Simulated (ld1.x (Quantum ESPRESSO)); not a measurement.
# Eu: generating and testing a TM potential

Do these settings give a usable potential? It is generated, then checked for transferability, scattering, ghosts and hardness.

Program: ld1.x (Quantum ESPRESSO) 7.5. Reference atom: PBEsol, scalar-relativistic, spherical and spin-unpolarised. All values are calculated.

### Step 1. Starting point

The settings as typed:

- element: europium (Eu, Z = 63)
- type: norm-conserving Troullier–Martins (Kleinman–Bylander form)
- frozen core: [Xe]
- valence charge: 9
- reference configuration: 4f7 5d0 6s2 6p0
- partial waves: 6s (bound): rc 3.95 bohr; 5d (bound, empty): rc 3.00 bohr; 4f (bound): rc 1.55 bohr; 6p (bound, empty): rc 3.20 bohr
- local potential: the p channel
- core correction: Bessel-smoothed model core inside 0.85 bohr

An earlier all-electron run gives the scale for the radii.

All-electron outer shells of the reference configuration (PBEsol, scalar-relativistic, ld1.x):

| shell | level (eV) | outermost node (bohr) | outermost maximum (bohr) |
| --- | --- | --- | --- |
| 5s | -44.70 | 0.67 | 1.23 |
| 5p | -23.79 | 0.72 | 1.41 |
| 6s | -3.64 | 1.67 | 3.60 |
| 4f | -2.76 | – | 0.60 |
| 5d | -1.57 | 0.82 | 2.16 |
| 6p | -1.18 | 2.02 | 4.86 |

### Step 2. Generating the potential

Input file Eu.in:

```
 &input
   title='Eu', zed=63., rel=1, dft='PBESOL', iswitch=3,
   config='[Xe] 4f7 5d0 6s2 6p0',
   nld=4, rlderiv=4.30, eminld=-2.0, emaxld=5.0, deld=0.02
 /
 &inputp
   pseudotype=2, tm=.true., lloc=1,
   nlcc=.true., new_core_ps=.true., rcore=0.85,
   file_pseudopw='Eu.UPF', file_wfcaegen='ae.wfc', file_wfcncgen='nc.wfc', file_beta='beta', file_chi='chi'
 /
4
6S  1  0   2.00   0.00  3.95  3.95  0.0
5D  3  2   0.00   0.00  3.00  3.00  0.0
4F  4  3   7.00   0.00  1.55  1.55  0.0
6P  2  1   0.00   0.00  3.20  3.20  0.0
 &test
   configts(1)='4f7 5d0 6s2 6p0'
 /
```

On the command line:

```
$ ld1.x < Eu.in > Eu.out
```

The output, Eu.out (without the banner and most projector matrices):

```text
     Program LD1 v.7.5
     --------------------------- All-electron run ----------------------------

     Eu
     scalar relativistic calculation

     atomic number is 63.00
     dft =PBESOL   lsd =0 sic =0 latt =0  beta=0.20 tr2=1.0E-14
     Exchange-correlation= PBESOL
                           (   1   4  10   8   0   0   0)
     mesh =1261 r(mesh) = 100.16965 a.u. xmin = -7.00 dx = 0.01250
     1 Ry =  13.60569312 eV, c = 137.03599908

     n l     nl                  e(Ry)          e(Ha)          e(eV)
     1 0     1S 1( 2.00)     -3553.7309     -1776.8654    -48350.9715
     2 0     2S 1( 2.00)      -583.5895      -291.7948     -7940.1398
     2 1     2P 1( 6.00)      -520.0039      -260.0019     -7075.0130
     3 0     3S 1( 2.00)      -128.4046       -64.2023     -1747.0340
     3 1     3P 1( 6.00)      -108.6199       -54.3100     -1477.8492
     4 0     4S 1( 2.00)       -25.4729       -12.7365      -346.5767
     4 1     4P 1( 6.00)       -18.9645        -9.4823      -258.0254
     3 2     3D 1(10.00)       -82.1628       -41.0814     -1117.8816
     5 0     5S 1( 2.00)        -3.2852        -1.6426       -44.6975
     5 1     5P 1( 6.00)        -1.7487        -0.8743       -23.7917
     4 2     4D 1(10.00)        -9.9012        -4.9506      -134.7128
     4 3     4F 1( 7.00)        -0.2026        -0.1013        -2.7562
     5 2     5D 1( 0.00)        -0.1157        -0.0579        -1.5748
     6 0     6S 1( 2.00)        -0.2676        -0.1338        -3.6408
     6 1     6P 1( 0.00)        -0.0867        -0.0433        -1.1793

     final scf error:  7.2E-15 reached in  32 iterations

     Etot =  -21680.610364 Ry,  -10840.305182 Ha, -294979.731335 eV

     Ekin =   23227.303023 Ry,   11613.651512 Ha,  316023.557008 eV
     Encl =  -52855.098254 Ry,  -26427.549127 Ha, -719130.246825 eV
     Eh   =    8423.628362 Ry,    4211.814181 Ha,  114609.302478 eV
     Exc  =    -476.443496 Ry,    -238.221748 Ha,   -6482.343996 eV

     normalization and overlap integrals

     s(1S/1S) =  1.000000  <r> =   0.0223  <r2> =    0.0007  r(max) =   0.0142
     s(2S/2S) =  1.000000  <r> =   0.0951  <r2> =    0.0107  r(max) =   0.0806
     s(2P/2P) =  1.000000  <r> =   0.0839  <r2> =    0.0086  r(max) =   0.0652
     s(3S/3S) =  1.000000  <r> =   0.2497  <r2> =    0.0712  r(max) =   0.2304
     s(3P/3P) =  1.000000  <r> =   0.2481  <r2> =    0.0713  r(max) =   0.2247
     s(4S/4S) =  1.000000  <r> =   0.5662  <r2> =    0.3618  r(max) =   0.5256
     s(4P/4P) =  1.000000  <r> =   0.5996  <r2> =    0.4089  r(max) =   0.5526
     s(3D/3D) =  1.000000  <r> =   0.2260  <r2> =    0.0600  r(max) =   0.1839
     s(5S/5S) =  1.000000  <r> =   1.3804  <r2> =    2.1459  r(max) =   1.2298
     s(5P/5P) =  1.000000  <r> =   1.6302  <r2> =    3.0283  r(max) =   1.4111
     s(4D/4D) =  1.000000  <r> =   0.6543  <r2> =    0.4971  r(max) =   0.5737
     s(4F/4F) =  1.000001  <r> =   0.9775  <r2> =    1.3478  r(max) =   0.5956
     s(5D/5D) =  1.000000  <r> =   3.3501  <r2> =   14.2201  r(max) =   2.1584
     s(6S/6S) =  1.000000  <r> =   4.2464  <r2> =   20.4952  r(max) =   3.6034
     s(6P/6P) =  1.000000  <r> =   5.9634  <r2> =   41.0214  r(max) =   4.8640

     ------------------------ End of All-electron run ------------------------

     --------------------- Generating NC pseudopotential ---------------------

      Generating local pot.: lloc=1, matching radius rcloc =   3.2000

      Computing core charge for nlcc:

       r > 0.86 : true rho core
      Core charge pseudized with two Bessel functions
      Integrated core pseudo-charge :  32.52

      Wfc   6S  rcut= 3.982  Using Troullier-Martins method

      Wfc   5D  rcut= 3.025  Using Troullier-Martins method

      Wfc   4F  rcut= 1.540  Using Troullier-Martins method

     ------------------- End of pseudopotential generation -------------------

     [... the all-electron block is printed once more ...]


     Computing logarithmic derivative in   4.31948
     Computing logarithmic derivative in   4.31948
     Computing the partial wave expansion
     R is outside the sphere for l=    0 j= 0.00
       no projector for channel:   1
     R is outside the sphere for l=    2 j= 0.00
     R is outside the sphere for l=    3 j= 0.00

     ---------------------- Testing the pseudopotential ----------------------

     Eu
     scalar relativistic calculation

     atomic number is 63.00   valence charge is  9.00
     dft =PBESOL   lsd =0 sic =0 latt =0  beta=0.20 tr2=1.0E-14
     mesh =1261 r(mesh) = 100.16965 xmin = -7.00 dx = 0.01250

     n l     nl             e AE (Ry)        e PS (Ry)    De AE-PS (Ry)
     4 3     4F   1( 7.00)       -0.20258       -0.20258       -0.00000
     3 2     5D   1( 0.00)       -0.11575       -0.11575       -0.00000
     1 0     6S   1( 2.00)       -0.26760       -0.26760        0.00000
     2 1     6P   1( 0.00)       -0.08668       -0.08668        0.00000

     eps = 6.8E-15  iter =  6

     Etot =  -21680.610364 Ry,  -10840.305182 Ha, -294979.731335 eV
     Etotps =  -148.239514 Ry,     -74.119757 Ha,   -2016.901339 eV

     Ekin =     161.589048 Ry,      80.794524 Ha,    2198.531000 eV
     Encl =    -114.744634 Ry,     -57.372317 Ha,   -1561.180283 eV
     Ehrt =      52.708145 Ry,      26.354073 Ha,     717.130851 eV
     Ecxc =    -114.548929 Ry,     -57.274464 Ha,   -1558.517572 eV
     (Ecc =     -94.562486 Ry,     -47.281243 Ha,   -1286.588167 eV)
     Epseu=    -133.243145 Ry,     -66.621572 Ha,   -1812.865336 eV

     ---------------------- End of pseudopotential test ----------------------
```

Wall time 2.7 s (1 thread of Neoverse-N1, shared host). (Generation and the later configuration tests together.)

All-electron and pseudo partial waves u(r) = r·R(r), from the program's wave files:

```
r (bohr)    6p AE   6p PS
   0.198  -0.0663  0.0078
   0.395   0.0876  0.0288
   0.593   0.0666  0.0571
   0.790  -0.0512  0.0844
   0.988  -0.1428  0.1048
   1.185  -0.1797  0.1153
   1.383  -0.1711  0.1178
   1.580  -0.1327  0.1164
   1.778  -0.0773  0.1157
   1.975  -0.0150  0.1195
   2.173   0.0488  0.1306
   2.370   0.1100  0.1511
   2.568   0.1671  0.1822
   2.765   0.2187  0.2219
   2.963   0.2650  0.2652
   3.160   0.3056  0.3056
   3.358   0.3409  0.3409
   3.555   0.3708  0.3708
   3.753   0.3957  0.3957
   3.950   0.4156  0.4156
   4.148   0.4312  0.4312
   4.345   0.4425  0.4425
   4.542   0.4499  0.4499
   4.740   0.4539  0.4539
   4.938   0.4546  0.4546
   5.135   0.4525  0.4525
```

[end of part 1 of 2]
